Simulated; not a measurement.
# Be2N: what a guessed cell relaxes into

Where does this trial cell of Be2N go when cell and atoms are let free?

Computed with an electronic-structure code (DFT PBE, scalar-relativistic, plane waves, PAW, unless a step's input says otherwise).

**1. The system as given**

The structure is tetragonal, space group P4/mmm (No. 123). The conventional cell has a = 2.893 Å, b = 2.893 Å, c = 3.646 Å, α = 90.00°, β = 90.00°, γ = 90.00°. Be (site symmetry 4mm) has 1 N at 1.02 Å as nearest neighbours. N (site symmetry 4/mmm) has 2 Be at 1.02 Å as nearest neighbours.

Structure file:

```cif
data_structure
_symmetry_space_group_name_H-M 'P4/mmm'
_symmetry_Int_Tables_number 123
_cell_length_a 2.8934
_cell_length_b 2.8934
_cell_length_c 3.6458
_cell_angle_alpha 90.000
_cell_angle_beta 90.000
_cell_angle_gamma 90.000
_cell_volume 30.52
loop_
_atom_site_label
_atom_site_type_symbol
_atom_site_symmetry_multiplicity
_atom_site_Wyckoff_symbol
_atom_site_fract_x
_atom_site_fract_y
_atom_site_fract_z
_atom_site_occupancy
Be1 Be 2 g 0.00000 0.00000 0.27947 1
N1 N 1 a 0.00000 0.00000 0.00000 1
```

The cell is invented: random cell by space group and Wyckoff sites (P4/mmm, No. 123). Its size is a rough estimate.

**2. Probe: one point on a coarse mesh**

File input.yaml:

```yaml
crystal:
  lattice:
    - [2.89339489, 0.0, 0.0]
    - [0.0, 2.89339489, 0.0]
    - [0.0, 0.0, 3.6457996]
  atoms:
    - { symbol: Be, position: [0.0, 0.0, 0.27946511] }
    - { symbol: Be, position: [0.0, 0.0, 0.72053489] }
    - { symbol: "N", position: [0.0, 0.0, 0.0] }
basis:
  ecutwfc: 420
kpoints:
  mp_grid: { grid: [6, 6, 6] }
hamiltonian:
  xc: pbe
scf:
  occupations: { method: gaussian, width: 0.1 }
  lower_state_search: "off"
output:
  forces: true
  stress: true
  eigenvalues: true
```

Command:

```bash
dft run input.yaml --threads 1 --pin off --max-ram 2048MiB --backend cpu --events-out ev --progress --plain --runs-dir out
```

Log, cut to the lines that bear on the results:

```text
[...]
SCF converged after 8 iterations
Free energy (F): -549.702829 eV
[...]
E sigma→0 (E₀):  -549.699907 eV
Entropy (-TS):   -0.005844 eV (-1.948 meV/atom)
Fermi energy:    1.912988 eV
[...]
--- Forces (eV/Å), atoms counted from 1 ---
  atom   1  Be     0.00000000     0.00000000    44.40447234
  atom   2  Be     0.00000000     0.00000000   -44.40447234
  atom   3  N      0.00000000     0.00000000     0.00000000
[...]
--- Stress (GPa, compression-positive) ---
       -0.208111       0.000000       0.000000
        0.000000      -0.208111       0.000000
        0.000000       0.000000     592.231912
  P = ⅓ Tr σ = 197.2719 GPa (1972.719 kbar)
--- Band table (eV; the first three rows and the last of 40) ---
  k-point 0: bands = ["-10.5904", "-1.1639", "0.8838", "1.2962", "1.2962", "13.1933", "13.6630", "14.6780", "15.0057"]
[...]
```

Wall time 0.71 s (1 thread of Intel Xeon 6975P-C (Granite Rapids), shared host); peak memory 0.32 GiB.

The probe gives pressure 197.3 GPa, largest force 44.40 eV/Å, gap on this mesh none (metal). A guess like this is first relaxed loosely on the coarse mesh.

**3. Coarse relaxation**

Edit input.yaml of step 2 so:

```diff
@@ -22 +22,6 @@
   eigenvalues: true
+relax:
+  adjacent_minimum: "off"
+  f_tol: 0.04
+  max_steps: 70
+  cell: { stress_tol: 0.4 }
```

Command:

```bash
dft run input.yaml --threads 1 --pin off --max-ram 2048MiB --backend cpu --events-out ev --progress --plain --runs-dir out
```

Log:

```text
Warning: RAYON_NUM_THREADS=1 ignored (pool sized by the plan → 1); use --threads N
Engine: dft, x86_64-unknown-linux-gnu
Pseudopotentials: kind: paw
Pseudopotential: Be, paw, valence charge 2, recommended cutoff 420 eV (normal), Be.paw
Pseudopotential: N, paw, valence charge 5, recommended cutoff 420 eV (normal), N.paw
Functional definition: PBE
  parameter kappa = 0.804
  parameter beta = 0.06672455060314922
  exchange = pbe_x(kappa = kappa, mu = beta*pi^2/3)
  correlation = pbe_c(beta = beta)
Crystal: 3 atoms, lattice volume = 30.522 Å³
Basis set: ecut = 420 eV, 593 PW (Γ), exchange–correlation on 40×40×50 points (8 copies of the dense FFT grid, shifted against one another)
Bands: 9, of which v1, the nominal top of the filled ones, is band 5 counted from 1 (4 counted from 0)
Symmetry: 16 space group operations
Space group: P4/mmm (ITA 123), of the structure as read, at distance tolerance 3.1e-5 Å
k-points: 40 of 216
Non-local potential: Be, projectors of the file, l = 0: 2, l = 1: 2, l = 2: 1
Non-local potential: N, projectors of the file, l = 0: 2, l = 1: 2, l = 2: 1
PAW form: soft (Blöchl's): semilocal exchange-correlation on the pseudo side does not see the compensation charge
PAW one-centre angular grid: Be, 110 points (default); XC on 64 Gauss nodes
PAW one-centre angular grid: N, 110 points (default); XC on 64 Gauss nodes
Initial density: superposition of atomic densities (neutral atoms: chi_scale 0, normalization atom), corrected by the library's trained network
Initial wavefunctions: pseudopotential atomic-orbital guess
Functional: x = pbe(κ = 0.804, μ = 0.2195149727645171), c = pbe(β = 0.06672455060314922)
SCF iter   1: F=—  HF=-549.925939 eV  |F-HF|=—  |Δ(HF+E_count)|=         —  Δρ=5.83e-2  dr2=1.08e0  ethr=1.77e-3  ⟨swp⟩=5.2  Hψ=2840  notcnv=0
preconditioner: auto → none  [metal: Δε(μ)=0.058 eV  Ē_g=12.895 eV  σ=0.100 eV  W_gap=0.31  n_scr=6 (ndim 8)  ℏωp=20.2 eV  f_vac=0.000  D(μ)=0.70/eV (n_scr^D=2)  sad-step TF]
SCF iter   2: F=—  HF=-549.757151 eV  |F-HF|=—  |Δ(HF+E_count)|=   1.69e-1  Δρ=3.49e-2  dr2=4.73e-1  ethr=1.77e-3  ⟨swp⟩=2.0  Hψ=837  notcnv=0  defer=14
SCF iter   3: F=—  HF=-549.727461 eV  |F-HF|=—  |Δ(HF+E_count)|=   2.97e-2  Δρ=1.81e-2  dr2=1.62e-1  ethr=1.77e-3  ⟨swp⟩=2.3  Hψ=657  notcnv=0  defer=14
SCF iter   4: F=—  HF=-549.704996 eV  |F-HF|=—  |Δ(HF+E_count)|=   2.25e-2  Δρ=5.69e-3  dr2=1.63e-2  ethr=1.77e-3  ⟨swp⟩=1.1  Hψ=640  notcnv=0  defer=11
SCF iter   5: F=—  HF=-549.702983 eV  |F-HF|=—  |Δ(HF+E_count)|=   2.01e-3  Δρ=1.42e-3  dr2=1.02e-3  ethr=1.81e-4  ⟨swp⟩=1.0  Hψ=365  notcnv=0  defer=11
SCF iter   6: F=—  HF=-549.702836 eV  |F-HF|=—  |Δ(HF+E_count)|=   1.48e-4  Δρ=1.61e-4  dr2=1.31e-5  ethr=1.13e-5  ⟨swp⟩=1.0  Hψ=349  notcnv=0  defer=11
SCF iter   7: F=—  HF=-549.702829 eV  |F-HF|=—  |Δ(HF+E_count)|=   6.51e-6  Δρ=1.72e-5  dr2=2.75e-8  ethr=1.11e-9  ⟨swp⟩=6.4  Hψ=2255  notcnv=0
SCF iter   8: F=-549.702829 eV  HF=-549.702829 eV  |F-HF|=1.58e-8  |Δ(HF+E_count)|=   1.43e-8  Δρ=6.62e-6  dr2=2.07e-8  ethr=3.06e-10  ⟨swp⟩=2.4  Hψ=1230  notcnv=0
SCF 1 converged in 8 iterations: F = -549.702829 eV  dr2 = 2.07e-8
relax step   1: F+E_penalty+E_count = -549.70282923 eV  Δ(F+E_penalty+E_count) = +0.000e0 eV  max|allowed force component| = 4.440e1 eV/Å  Δτ_max = 0.0000 Å  P = +197.272 GPa  Ω = 30.522 Å³  (8 SCF iters, dr2 threshold 1.00e-7 eV, accepted)
Crystal: 3 atoms, lattice volume = 32.005 Å³
Basis set: ecut = 420 eV, 633 PW (Γ), exchange–correlation on 40×40×50 points (8 copies of the dense FFT grid, shifted against one another)
Initial density: handed on by an earlier stage of this run
Initial wavefunctions: those handed on with the density
SCF iter   1: F=—  HF=-562.228317 eV  |F-HF|=—  |Δ(HF+E_count)|=         —  Δρ=1.86e-1  dr2=1.58e1  ethr=3.10e-3  ⟨swp⟩=6.2  Hψ=2775  notcnv=0
preconditioner: auto → none  [metal: Δε(μ)=0.091 eV  Ē_g=10.977 eV  σ=0.100 eV  W_gap=0.43  n_scr=6 (ndim 8)  ℏωp=19.7 eV  f_vac=0.004  D(μ)=1.41/eV (n_scr^D=14)]
SCF iter   2: F=—  HF=-559.519100 eV  |F-HF|=—  |Δ(HF+E_count)|=    2.71e0  Δρ=4.66e-2  dr2=1.02e0  ethr=3.10e-3  ⟨swp⟩=3.0  Hψ=1151  notcnv=0  defer=10
SCF iter   3: F=—  HF=-559.309758 eV  |F-HF|=—  |Δ(HF+E_count)|=   2.09e-1  Δρ=2.67e-2  dr2=2.52e-1  ethr=3.10e-3  ⟨swp⟩=2.4  Hψ=854  notcnv=0  defer=11
SCF iter   4: F=—  HF=-559.260465 eV  |F-HF|=—  |Δ(HF+E_count)|=   4.93e-2  Δρ=5.52e-3  dr2=8.28e-3  ethr=2.80e-3  ⟨swp⟩=2.4  Hψ=695  notcnv=0  defer=10
SCF iter   5: F=—  HF=-559.260337 eV  |F-HF|=—  |Δ(HF+E_count)|=   1.27e-4  Δρ=1.50e-3  dr2=7.60e-4  ethr=9.20e-5  ⟨swp⟩=2.3  Hψ=628  notcnv=0  defer=8
SCF iter   6: F=—  HF=-559.260301 eV  |F-HF|=—  |Δ(HF+E_count)|=   3.61e-5  Δρ=2.71e-4  dr2=2.75e-5  ethr=8.44e-6  ⟨swp⟩=2.1  Hψ=532  notcnv=0  defer=8
SCF iter   7: F=—  HF=-559.260243 eV  |F-HF|=—  |Δ(HF+E_count)|=   5.80e-5  Δρ=2.07e-5  dr2=1.21e-7  ethr=3.33e-9  ⟨swp⟩=5.6  Hψ=2383  notcnv=0
SCF iter   8: F=-559.260243 eV  HF=-559.260243 eV  |F-HF|=7.42e-11  |Δ(HF+E_count)|=   4.69e-8  Δρ=1.28e-6  dr2=3.49e-10  ethr=1.34e-9  ⟨swp⟩=2.1  Hψ=1249  notcnv=0
SCF 2 converged in 8 iterations: F = -559.260243 eV  dr2 = 3.49e-10
relax step   2: F+E_penalty+E_count = -559.26024349 eV  Δ(F+E_penalty+E_count) = -9.557e0 eV  max|allowed force component| = 1.029e1 eV/Å  Δτ_max = 0.1029 Å  P = +104.587 GPa  Ω = 32.005 Å³  energy of the carried Pulay correction = -2.068e-3 eV  (8 SCF iters, dr2 threshold 3.00e-7 eV, accepted)
Crystal: 3 atoms, lattice volume = 33.387 Å³
Basis set: ecut = 420 eV, 657 PW (Γ), exchange–correlation on 40×40×50 points (8 copies of the dense FFT grid, shifted against one another)
SCF iter   1: F=—  HF=-562.293743 eV  |F-HF|=—  |Δ(HF+E_count)|=         —  Δρ=5.60e-2  dr2=1.57e0  ethr=3.10e-3  ⟨swp⟩=5.9  Hψ=2614  notcnv=0
preconditioner: auto → none  [metal: Δε(μ)=0.019 eV  Ē_g=11.431 eV  σ=0.100 eV  W_gap=0.11  n_scr=6 (ndim 8)  ℏωp=19.3 eV  f_vac=0.000  D(μ)=1.73/eV (n_scr^D=14)]
SCF iter   2: F=—  HF=-562.045799 eV  |F-HF|=—  |Δ(HF+E_count)|=   2.48e-1  Δρ=1.62e-2  dr2=7.40e-2  ethr=3.10e-3  ⟨swp⟩=2.8  Hψ=913  notcnv=0  defer=10
SCF iter   3: F=—  HF=-562.023148 eV  |F-HF|=—  |Δ(HF+E_count)|=   2.27e-2  Δρ=6.68e-3  dr2=1.77e-2  ethr=8.22e-4  ⟨swp⟩=2.9  Hψ=678  notcnv=0  defer=10
SCF iter   4: F=—  HF=-562.020035 eV  |F-HF|=—  |Δ(HF+E_count)|=   3.11e-3  Δρ=1.11e-3  dr2=2.25e-4  ethr=1.96e-4  ⟨swp⟩=2.3  Hψ=532  notcnv=0  defer=10
SCF iter   5: F=—  HF=-562.020090 eV  |F-HF|=—  |Δ(HF+E_count)|=   5.53e-5  Δρ=4.24e-4  dr2=9.09e-5  ethr=2.50e-6  ⟨swp⟩=2.6  Hψ=642  notcnv=0  defer=8
SCF iter   6: F=—  HF=-562.020079 eV  |F-HF|=—  |Δ(HF+E_count)|=   1.12e-5  Δρ=1.77e-4  dr2=1.59e-5  ethr=1.01e-6  ⟨swp⟩=1.0  Hψ=350  notcnv=0  defer=8
SCF iter   7: F=—  HF=-562.020076 eV  |F-HF|=—  |Δ(HF+E_count)|=   2.42e-6  Δρ=2.91e-5  dr2=3.97e-7  ethr=1.76e-7  ⟨swp⟩=1.1  Hψ=354  notcnv=0  defer=8
SCF iter   8: F=-562.020076 eV  HF=-562.020076 eV  |F-HF|=2.36e-10  |Δ(HF+E_count)|=   4.03e-8  Δρ=1.75e-6  dr2=5.98e-10  ethr=3.33e-9  ⟨swp⟩=5.9  Hψ=1615  notcnv=0
SCF 3 converged in 8 iterations: F = -562.020076 eV  dr2 = 5.98e-10
relax step   3: F+E_penalty+E_count = -562.02007628 eV  Δ(F+E_penalty+E_count) = -2.760e0 eV  max|allowed force component| = 3.771e0 eV/Å  Δτ_max = 0.0137 Å  P = +71.719 GPa  Ω = 33.387 Å³  energy of the carried Pulay correction = -3.909e-3 eV  (8 SCF iters, dr2 threshold 3.00e-7 eV, accepted)
[... from here on, the SCF cycles and remarks between the steps are left out ...]
relax step   4: F+E_penalty+E_count = -563.82348289 eV  Δ(F+E_penalty+E_count) = -1.803e0 eV  max|allowed force component| = 1.049e0 eV/Å  Δτ_max = 0.0021 Å  P = +48.984 GPa  Ω = 34.696 Å³  energy of the carried Pulay correction = -5.581e-3 eV  (7 SCF iters, dr2 threshold 3.00e-7 eV, accepted)
relax step   5: F+E_penalty+E_count = -565.05726603 eV  Δ(F+E_penalty+E_count) = -1.234e0 eV  max|allowed force component| = 5.182e-2 eV/Å  Δτ_max = 0.0053 Å  P = +31.918 GPa  Ω = 35.858 Å³  energy of the carried Pulay correction = -7.010e-3 eV  (7 SCF iters, dr2 threshold 3.00e-7 eV, accepted)
relax step   6: F+E_penalty+E_count = -565.88439058 eV  Δ(F+E_penalty+E_count) = -8.271e-1 eV  max|allowed force component| = 1.772e-1 eV/Å  Δτ_max = 0.0097 Å  P = +18.508 GPa  Ω = 36.800 Å³  energy of the carried Pulay correction = -8.133e-3 eV  (7 SCF iters, dr2 threshold 3.00e-7 eV, accepted)
relax step   7: F+E_penalty+E_count = -566.40267170 eV  Δ(F+E_penalty+E_count) = -5.183e-1 eV  max|allowed force component| = 1.599e-1 eV/Å  Δτ_max = 0.0117 Å  P = +7.858 GPa  Ω = 37.138 Å³  energy of the carried Pulay correction = -8.529e-3 eV  (6 SCF iters, dr2 threshold 3.00e-7 eV, accepted)
relax step   8: F+E_penalty+E_count = -566.69549385 eV  Δ(F+E_penalty+E_count) = -2.928e-1 eV  max|allowed force component| = 1.077e-1 eV/Å  Δτ_max = 0.0158 Å  P = -0.251 GPa  Ω = 36.302 Å³  energy of the carried Pulay correction = -7.544e-3 eV  (6 SCF iters, dr2 threshold 3.00e-7 eV, accepted)
relax step   9: F+E_penalty+E_count = -566.75266057 eV  Δ(F+E_penalty+E_count) = -5.717e-2 eV  max|allowed force component| = 7.026e-2 eV/Å  Δτ_max = 0.0008 Å  P = -1.272 GPa  Ω = 35.034 Å³  energy of the carried Pulay correction = -6.002e-3 eV  (6 SCF iters, dr2 threshold 3.00e-7 eV, accepted)
relax step  10: F+E_penalty+E_count = -566.81384985 eV  Δ(F+E_penalty+E_count) = -6.119e-2 eV  max|allowed force component| = 2.578e-1 eV/Å  Δτ_max = 0.0009 Å  P = -0.625 GPa  Ω = 31.680 Å³  energy of the carried Pulay correction = -1.623e-3 eV  (6 SCF iters, dr2 threshold 3.00e-7 eV, accepted)
relax step  11: F+E_penalty+E_count = -566.81665591 eV  Δ(F+E_penalty+E_count) = -2.806e-3 eV  max|allowed force component| = 7.992e-2 eV/Å  Δτ_max = 0.0047 Å  P = +0.018 GPa  Ω = 30.941 Å³  energy of the carried Pulay correction = -5.950e-4 eV  (6 SCF iters, dr2 threshold 3.00e-7 eV, accepted)
relax step  12: F+E_penalty+E_count = -566.81769476 eV  Δ(F+E_penalty+E_count) = -1.039e-3 eV  max|allowed force component| = 2.013e-2 eV/Å  Δτ_max = 0.0019 Å  P = -0.206 GPa  Ω = 31.228 Å³  energy of the carried Pulay correction = -9.969e-4 eV  (6 SCF iters, dr2 threshold 3.00e-7 eV, accepted)
relax step  13: F+E_penalty+E_count = -566.81774479 eV  Δ(F+E_penalty+E_count) = -5.003e-5 eV  max|allowed force component| = 1.192e-3 eV/Å  Δτ_max = 0.0002 Å  P = -0.046 GPa  Ω = 31.222 Å³  energy of the carried Pulay correction = -9.888e-4 eV  (6 SCF iters, dr2 threshold 3.00e-7 eV, accepted)
relax step  14: F+E_penalty+E_count = -567.03464718 eV  Δ(F+E_penalty+E_count) = -2.169e-1 eV  max|allowed force component| = 2.624e-1 eV/Å  Δτ_max = 0.0000 Å  P = +4.380 GPa  Ω = 31.222 Å³  stress off target by 1.11e1 GPa  SCF on the basis re-selected at this cell (its energy is not comparable with the rows above)  (7 SCF iters)
relax step  15: F+E_penalty+E_count = -567.06201744 eV  Δ(F+E_penalty+E_count) = -2.737e-2 eV  max|allowed force component| = 1.584e-2 eV/Å  Δτ_max = 0.0143 Å  P = +0.818 GPa  Ω = 32.569 Å³  energy of the carried Pulay correction = -2.756e-3 eV  (6 SCF iters, dr2 threshold 3.00e-7 eV, accepted)
relax step  16: F+E_penalty+E_count = -567.06192876 eV  Δ(F+E_penalty+E_count) = +8.868e-5 eV  max|allowed force component| = 2.637e-2 eV/Å  Δτ_max = 0.0043 Å  P = -0.162 GPa  Ω = 32.985 Å³  energy of the carried Pulay correction = -3.803e-3 eV  (6 SCF iters, dr2 threshold 3.00e-7 eV, accepted)
relax step  17: F+E_penalty+E_count = -567.06224013 eV  Δ(F+E_penalty+E_count) = -3.114e-4 eV  max|allowed force component| = 2.930e-3 eV/Å  Δτ_max = 0.0014 Å  P = +0.003 GPa  Ω = 32.911 Å³  energy of the carried Pulay correction = -3.609e-3 eV  (6 SCF iters, dr2 threshold 3.00e-7 eV, accepted)
iter 1 solved again at ethr=4.46e-7 eV; its pass at ethr=3.10e-3 eV (dr2=4.01e-5 eV) is discarded
SCF iter   1: F=—  HF=-567.065895 eV  |F-HF|=—  |Δ(HF+E_count)|=         —  Δρ=2.57e-4  dr2=5.37e-6  ethr=4.46e-7  ⟨swp⟩=2.3  Hψ=3525  notcnv=0
preconditioner: auto → none  [metal: Δε(μ)=0.070 eV  Ē_g=10.945 eV  σ=0.100 eV  W_gap=0.34  n_scr=2 (ndim 8)  ℏωp=19.4 eV  f_vac=0.000  D(μ)=1.70/eV (n_scr^D=16)]
SCF iter   2: F=—  HF=-567.065998 eV  |F-HF|=—  |Δ(HF+E_count)|=   1.02e-4  Δρ=1.17e-4  dr2=5.59e-7  ethr=5.97e-8  ⟨swp⟩=2.0  Hψ=515  notcnv=0
SCF iter   3: F=—  HF=-567.066001 eV  |F-HF|=—  |Δ(HF+E_count)|=   2.92e-6  Δρ=1.96e-5  dr2=1.07e-7  ethr=6.21e-9  ⟨swp⟩=2.0  Hψ=523  notcnv=0
SCF iter   4: F=—  HF=-567.066001 eV  |F-HF|=—  |Δ(HF+E_count)|=   7.25e-8  Δρ=6.26e-6  dr2=1.46e-8  ethr=1.18e-9  ⟨swp⟩=1.3  Hψ=384  notcnv=0
iter 5 did not close the SCF: its close was put off for the readings that it lacked (scf_convergence_deferred on its scf_iter line)
SCF iter   5: F=-567.066001 eV  HF=-567.066001 eV  |F-HF|=3.37e-11  |Δ(HF+E_count)|=   3.93e-9  Δρ=1.14e-6  dr2=2.93e-10  ethr=1.62e-10  ⟨swp⟩=1.0  Hψ=360  notcnv=0
SCF iter   6: F=-567.066001 eV  HF=-567.066001 eV  |F-HF|=4.55e-13  |Δ(HF+E_count)|=  2.12e-10  Δρ=1.97e-7  dr2=8.09e-12  ethr=3.25e-12  ⟨swp⟩=1.4  Hψ=1097  notcnv=0
SCF 18 converged in 6 iterations: F = -567.066001 eV  dr2 = 8.09e-12
relax step  18: F+E_penalty+E_count = -567.06600060 eV  Δ(F+E_penalty+E_count) = -3.760e-3 eV  max|allowed force component| = 2.469e-3 eV/Å  Δτ_max = 0.0000 Å  P = +0.036 GPa  Ω = 32.911 Å³  stress off target by 9.76e-2 GPa  SCF on the basis re-selected at this cell (its energy is not comparable with the rows above)  (6 SCF iters)
basis re-selected at this cell: Δ(F+E_penalty+E_count) = -3.760e-3 eV, ΔP = +0.033 GPa vs the last step (what re-selecting the basis moved, of the pressure what is left beyond the Pulay correction that the steps carried, after the strain that the cell walked since its last selection, with what the two solves' SCF thresholds leave and, on support functions, any second-order correction that the steps lacked; it is no measure of the basis error at this ecutwfc). This SCF's stress stands 9.76e-2 GPa from its target on what of the cell is left free (relax.cell.stress_tol is 4.00e-1 GPa) and its largest allowed force component is 2.47e-3 eV/Å (relax.f_tol is 4.00e-2 eV/Å): within both
SCF converged after 6 iterations
Free energy (F): -567.066001 eV
Harris-Foulkes:  -567.066001 eV  (|F-HF|=4.55e-13)
Internal energy: -567.057476 eV  (E = F + TS)
E sigma→0 (E₀):  -567.061738 eV
Entropy (-TS):   -0.008525 eV (-2.842 meV/atom)
Fermi energy:    4.083278 eV
--- Per-component energies (eV) ---
  E_band       = -13.579677
  E_kinetic    = 164.072977
  E_local      = -319.273479  (includes V_loc(G=0)·N_el)
  E_nonlocal   = 57.262028
  E_hartree    = 109.339410
  E_xc         = -95.702498
  E_vxc        = -112.650384  (∫ρ·V_xc dr)
  E_paw        = -246.153459  (= ΣΔE_a)
  E_vpaw       = -21.669780  (= ΣTr[D̂ρ^β])
  E_aug_tail   = 0.000093  (compensation charges beyond the density's cutoff)
  E_ewald      = -236.602547
  E_smearing   = -0.008525  (= −TS)
  E_closure    = -0.000000  (closes the sum)
  Σ components = -567.066001   (vs F -567.066001, Δ=0.00e0)
--- Forces (eV/Å), atoms counted from 1 ---
  atom   1  Be    -0.00000000     0.00000000    -0.00246875
  atom   2  Be    -0.00000000     0.00000000     0.00246875
  atom   3  N      0.00000000     0.00000000     0.00000000
  max |Σ_I F_I| component: 6.94e-18 eV/Å
--- Stress (GPa, compression-positive) ---
        0.005603       0.000000       0.000000
        0.000000       0.005603       0.000000
        0.000000       0.000000       0.097610
  P = ⅓ Tr σ = 0.0363 GPa (0.363 kbar)
--- Band table (eV; the first three rows and the last of 40) ---
  k-point 0: bands = ["-11.1378", "-2.1368", "-1.9949", "4.9734", "4.9734", "7.8641", "11.9913", "15.2109", "15.2109"]
  k-point 1: bands = ["-11.1333", "-2.7411", "-1.2575", "4.9828", "4.9828", "7.2435", "12.7705", "14.7207", "14.7207"]
  k-point 2: bands = ["-11.1241", "-3.1784", "-0.5152", "5.0017", "5.0017", "6.2501", "14.1619", "14.1619", "14.2056"]
  k-point 39: bands = ["-8.1741", "0.7806", "0.8727", "0.8727", "5.3870", "5.3870", "6.9684", "11.1019", "11.6881"]
--- Relaxed structure (16 steps of the walk, 16 accepted, 2 SCFs on fresh bases) ---
  F+E_penalty+E_count = -567.06600060 eV   max|allowed force component| = 2.469e-3 eV/Å   (the final SCF, on the basis selected at the relaxed cell)
  cell:  # Å, volume = 32.9111 Å³
    - [2.5474688763367053, 4.680670817363601e-34, 0.0]
    - [4.680670817363601e-34, 2.5474688763367053, 0.0]
    - [0.0, 0.0, 5.0713623175160905]
  atoms:
    - { symbol: Be, position: [1.2398967086193526e-35, -9.33739759815464e-37, 0.29749343403911127] }
    - { symbol: Be, position: [4.0785942300568877e-36, -1.2871930989189246e-36, 0.702506565960889] }
    - { symbol: N, position: [-1.6477561316250406e-35, 2.2209328587343887e-36, -1.1920138748290123e-18] }
```

Wall time 11 s (1 thread of Intel Xeon 6975P-C (Granite Rapids), shared host); peak memory 0.35 GiB.

Relaxation path:

| step | E - E(step 1) (eV/cell) | largest force component (eV/Å) | pressure (GPa) | volume (Å³) |
| --- | --- | --- | --- | --- |
| 1 | 0.0000 | 44.4045 | 197.27 | 30.52 |
| 2 | -9.5574 | 10.2942 | 104.59 | 32.00 |
| 3 | -12.3172 | 3.7715 | 71.72 | 33.39 |
| 4 | -14.1207 | 1.0487 | 48.98 | 34.70 |
| 5 | -15.3544 | 0.0518 | 31.92 | 35.86 |
| 6 | -16.1816 | 0.1772 | 18.51 | 36.80 |
| 7 | -16.6998 | 0.1599 | 7.86 | 37.14 |
| 8 | -16.9927 | 0.1077 | -0.25 | 36.30 |
| 9 | -17.0498 | 0.0703 | -1.27 | 35.03 |
| 10 | -17.1110 | 0.2578 | -0.63 | 31.68 |
| 11 | -17.1138 | 0.0799 | 0.02 | 30.94 |
| 12 | -17.1149 | 0.0201 | -0.21 | 31.23 |
| 13 | -17.1149 | 0.0012 | -0.05 | 31.22 |
| 14 | -17.3318 | 0.2624 | 4.38 | 31.22 |
| 15 | -17.3592 | 0.0158 | 0.82 | 32.57 |
| 16 | -17.3591 | 0.0264 | -0.16 | 32.98 |
| 17 | -17.3594 | 0.0029 | 0.00 | 32.91 |
| 18 | -17.3632 | 0.0025 | 0.04 | 32.91 |

Step 1 is the start. Steps 14, 18 each repeat the geometry before them on a plane-wave basis chosen anew, so the energy can jump there without any move.

|  | before | after | change |
| --- | --- | --- | --- |
| a (Å) | 2.893 | 2.547 | -12.0 % |
| b (Å) | 2.893 | 2.547 | -12.0 % |
| c (Å) | 3.646 | 5.071 | +39.1 % |
| volume (Å³/atom) | 10.17 | 10.97 | +7.8 % |
| shortest distance (Å) | 1.019 | 1.509 | +48.1 % |
| space group (0.01 Å) | P4/mmm | P4/mmm | same |

Forces and stress were held to the start's 16 operations: a distortion of lower symmetry was not tested.

(Continued in part 2 of 3.)
